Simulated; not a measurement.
**Mg3SeO: one candidate of a structure search**

Where does this trial cell of Mg3SeO go when cell and atoms are let free?

Computed with an electronic-structure code (DFT PBE, scalar-relativistic, plane waves, PAW, unless a step's input says otherwise).

## 1. The starting structure

It takes space group Pm-3m (No. 221, cubic). The conventional cell has a = 4.186 Å, b = 4.186 Å, c = 4.186 Å, α = 90.00°, β = 90.00°, γ = 90.00°. Around Mg (site symmetry 4/mmm) lie 2 Se at 2.09 Å and 8 Mg at 2.96 Å and 4 O at 2.96 Å. Se (site symmetry m-3m) is surrounded by 6 Mg at 2.09 Å. O (site symmetry m-3m) is surrounded by 12 Mg at 2.96 Å.

As a file:

```xyz
5
Lattice="4.1862 0.0000 0.0000 0.0000 4.1862 0.0000 0.0000 0.0000 4.1862" Properties=species:S:1:pos:R:3 pbc="T T T"
Mg    2.0931    2.0931    0.0000
Mg    0.0000    2.0931    2.0931
Mg    2.0931    0.0000    2.0931
Se    2.0931    2.0931    2.0931
O     0.0000    0.0000    0.0000
```

A structure generator made this guess: species swapped into a database cell of KVF3 (Pm-3m, No. 221), with O on the K sites, Se on the V sites and Mg on the F sites. Lengths come from tabulated atomic sizes and are only a guess.

## 2. The guess as it stands, on a coarse mesh

input.yaml

```yaml
crystal:
  lattice:
    - [4.18622998, 0.0, 0.0]
    - [0.0, 4.18622998, 0.0]
    - [0.0, 0.0, 4.18622998]
  atoms:
    - { symbol: Mg, position: [0.5, 0.5, 0.0] }
    - { symbol: Mg, position: [0.0, 0.5, 0.5] }
    - { symbol: Mg, position: [0.5, 0.0, 0.5] }
    - { symbol: Se, position: [0.5, 0.5, 0.5] }
    - { symbol: O, position: [0.0, 0.0, 0.0] }
basis:
  ecutwfc: 420
kpoints:
  mp_grid: { grid: [4, 4, 4] }
hamiltonian:
  xc: pbe
scf:
  occupations: { method: gaussian, width: 0.1 }
  lower_state_search: "off"
output:
  forces: true
  stress: true
  eigenvalues: true
```

The run is started by

```bash
dft run input.yaml --threads 1 --pin off --max-ram 2560MiB --backend cpu --events-out ev --progress --plain --runs-dir out
```

The program printed, shortened:

```text
Warning: RAYON_NUM_THREADS=1 ignored (pool sized by the plan → 1); use --threads N
[...]
Pseudopotentials: kind: paw
Pseudopotential: Mg, paw, valence charge 10, recommended cutoff 420 eV (normal), Mg.paw
Pseudopotential: Se, paw, valence charge 16, recommended cutoff 420 eV (normal), Se.paw
Pseudopotential: O, paw, valence charge 6, recommended cutoff 420 eV (normal), O.paw
Functional definition: PBE
[...]
Crystal: 5 atoms, lattice volume = 73.362 Å³
Basis set: ecut = 420 eV, 1365 PW (Γ), exchange–correlation on 60×60×60 points (8 copies of the dense FFT grid, shifted against one another)
Bands: 32, of which v1, the nominal top of the filled ones, is band 26 counted from 1 (25 counted from 0)
Symmetry: 48 space group operations
[...]
SCF converged after 7 iterations
Free energy (F): -11799.394225 eV
[...]
E sigma→0 (E₀):  -11799.391815 eV
Entropy (-TS):   -0.004821 eV (-0.964 meV/atom)
Fermi energy:    11.498364 eV
[...]
--- Forces (eV/Å), atoms counted from 1 ---
  atom   1  Mg     0.00000000    -0.00000000     0.00000000
  atom   2  Mg     0.00000000    -0.00000000    -0.00000000
  atom   3  Mg     0.00000000    -0.00000000     0.00000000
  atom   4  Se     0.00000000    -0.00000000     0.00000000
  atom   5  O     -0.00000000     0.00000000     0.00000000
[...]
--- Stress (GPa, compression-positive) ---
       51.261017       0.000000       0.000000
       -0.000000      51.261017      -0.000000
        0.000000       0.000000      51.261017
  P = ⅓ Tr σ = 51.2610 GPa (512.610 kbar)
--- Band table (eV; the first three rows and the last of 10) ---
[...]
```

Run time: 2.8 s. Hardware: 1 thread of Intel Xeon at 2.50GHz (Skylake/Cascade Lake), shared host; peak memory 0.34 GiB.

From the probe: pressure 51.3 GPa, largest force 0.00 eV/Å, gap on this mesh none (metal). A cheap, loose relaxation comes first.

## 3. Spin check on a coarse mesh

input.yaml: that of step 2 with these lines changed.

```diff
@@ -10,3 +10,3 @@
     - { symbol: Se, position: [0.5, 0.5, 0.5] }
-    - { symbol: O, position: [0.0, 0.0, 0.0] }
+    - { symbol: O, position: [0.0, 0.0, 0.0], spin: 1.0 }
 basis:
@@ -24 +24,4 @@
   eigenvalues: true
+  populations: true
+magnetization:
+  spin_polarized: true
```

The run is started by

```bash
dft run input.yaml --threads 1 --pin off --max-ram 2560MiB --backend cpu --events-out ev --progress --plain --runs-dir out
```

The program printed, shortened:

```text
[...]
SCF converged after 15 iterations
Magnetization: -0.0000 μB (26.0000 up, 26.0000 down)
Absolute magnetization: 0.0000 μB (∫|ρ↑−ρ↓|, with the PAW one-centre terms)
Spin contamination: 0.0000 ħ² per cell (⟨S²⟩ above its minimum at these occupations)
[...]
       -0.000000      51.260894       0.000000
        0.000000       0.000000      51.260894
  P = ⅓ Tr σ = 51.2609 GPa (512.609 kbar)
--- Band table (eV; the first three rows and the last of 20) ---
[...]
--- Löwdin populations: 5 sites ---
  site symbol       q [e]    m [muB]
     0     Mg      8.6570    -0.0000
     1     Mg      8.6570    -0.0000
     2     Mg      8.6570    -0.0000
     3     Se     17.3662     0.0000
     4      O      7.1077     0.0000
  spilling = 0.029907 (of n_electrons = 52.000000)
```

It took 9.4 s on 1 thread of Intel Xeon at 2.50GHz (Skylake/Cascade Lake), shared host; peak memory 0.36 GiB.

Per atom:

| atom | Löwdin electrons |
| --- | --- |
| Mg1 | 8.66 |
| Mg2 | 8.66 |
| Mg3 | 8.66 |
| Se4 | 17.37 |
| O5 | 7.11 |

The Löwdin counts miss 1.56 of the 52 electrons, which the atomic orbitals do not span, so they are no charges.

The same cell is solved with trial moments on O. The largest site moment that stays is 0.00 μB and the cell's total 0.00 μB. The workflow keeps spin only above 0.25 μB on a site, so the next run goes without spin.

(Continued in part 2 of 3.)
